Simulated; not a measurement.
I need vertical and adiabatic energies of changing the electron count of Cl₂HIn, SMILES [Cl][InH][Cl]. Use the program's Python interface. Settings (for the species named): PBE0, def2-SVP basis, multiplicity 1.

Contents of `cl2hin.xyz`:
```text
4

Cl   -1.74720    0.67010   -0.93070
In    0.14520    0.07040   -0.03260
Cl    0.49030   -2.08590    0.03040
H     1.16720    1.28500    0.91270
```

Script `adiabatic_cl2hin.py`:
```python
# -*- coding: utf-8 -*-
"""How Cl2HIn relaxes after losing an electron."""

import itertools

import dft as az
from ase.data import atomic_numbers, covalent_radii
import numpy as np


def main():
    cl2hin = az.Crystal.molecule_from_extxyz("cl2hin.xyz")

    calculation = (
        cl2hin.calculation()
        .basis(gaussian="def2-SVP")
        .functional("pbe0")
    )
    symbols = [site.symbol for site in cl2hin.cartesian_sites]
    start = np.array([site.position_ang for site in cl2hin.cartesian_sites], dtype=float)
    r = calculation.relax(force_tolerance=0.01, max_steps=100).run(threads=1).report
    end = np.array(r["positions_ang"])

    minimum = az.Crystal.molecule()
    for symbol, place in zip(symbols, end):
        minimum = minimum.atom(symbol, place.tolist())
    ion = (
        minimum.calculation()
        .basis(gaussian="def2-SVP")
        .functional("pbe0")
        .charge(1)
        .spin("collinear", total=1)
    )
    vertical = ion.run(threads=1).report
    settled = ion.relax(force_tolerance=0.01, max_steps=80).run(threads=1).report
    print(f"vertical ionisation energy   {vertical['free_energy_ev'] - r['free_energy_ev']:.3f} eV")
    print(f"adiabatic, no zero point     {settled['free_energy_ev'] - r['free_energy_ev']:.3f} eV")
    print(f"relaxation energy of the ion {vertical['free_energy_ev'] - settled['free_energy_ev']:.3f} eV")
    ionised = np.array(settled["positions_ang"])
    # pairs closer than 1.2 times the sum of covalent radii, before or after
    radius = [covalent_radii[atomic_numbers[s]] for s in symbols]
    span = lambda where, i, j: np.linalg.norm(where[i] - where[j])
    bonded = [(i, j) for i, j in itertools.combinations(range(len(symbols)), 2) if min(span(end, i, j), span(ionised, i, j)) < 1.2 * (radius[i] + radius[j])]
    print("pair        before    after (A)")
    for i, j in bonded:
        print(f"{symbols[i]}{i}-{symbols[j]}{j}".ljust(10), f"{span(end, i, j):8.4f} {span(ionised, i, j):8.4f}")


if __name__ == "__main__":
    main()
```

```console
$ python adiabatic_cl2hin.py
vertical ionisation energy   10.937 eV
adiabatic, no zero point     10.844 eV
relaxation energy of the ion 0.093 eV
pair        before    after (A)
Cl0-In1      2.3389   2.2687
In1-Cl2      2.3391   2.2654
In1-H3       1.7033   2.0365
```

Reading the output:
- The energies are electronic: no zero-point or thermal terms, and the basis set is short of its limit. The product may relax into another structure. Each relaxation finds its nearest minimum, which needn't be the lowest.
- def2 sets replace the cores of elements past krypton by effective core potentials.
- Hardware and time: 76 s on 1 thread of Intel(R) Xeon(R) Platinum 8259CL CPU @ 2.50GHz (Skylake/Cascade Lake), on a shared host, peak memory 0.3 GiB.
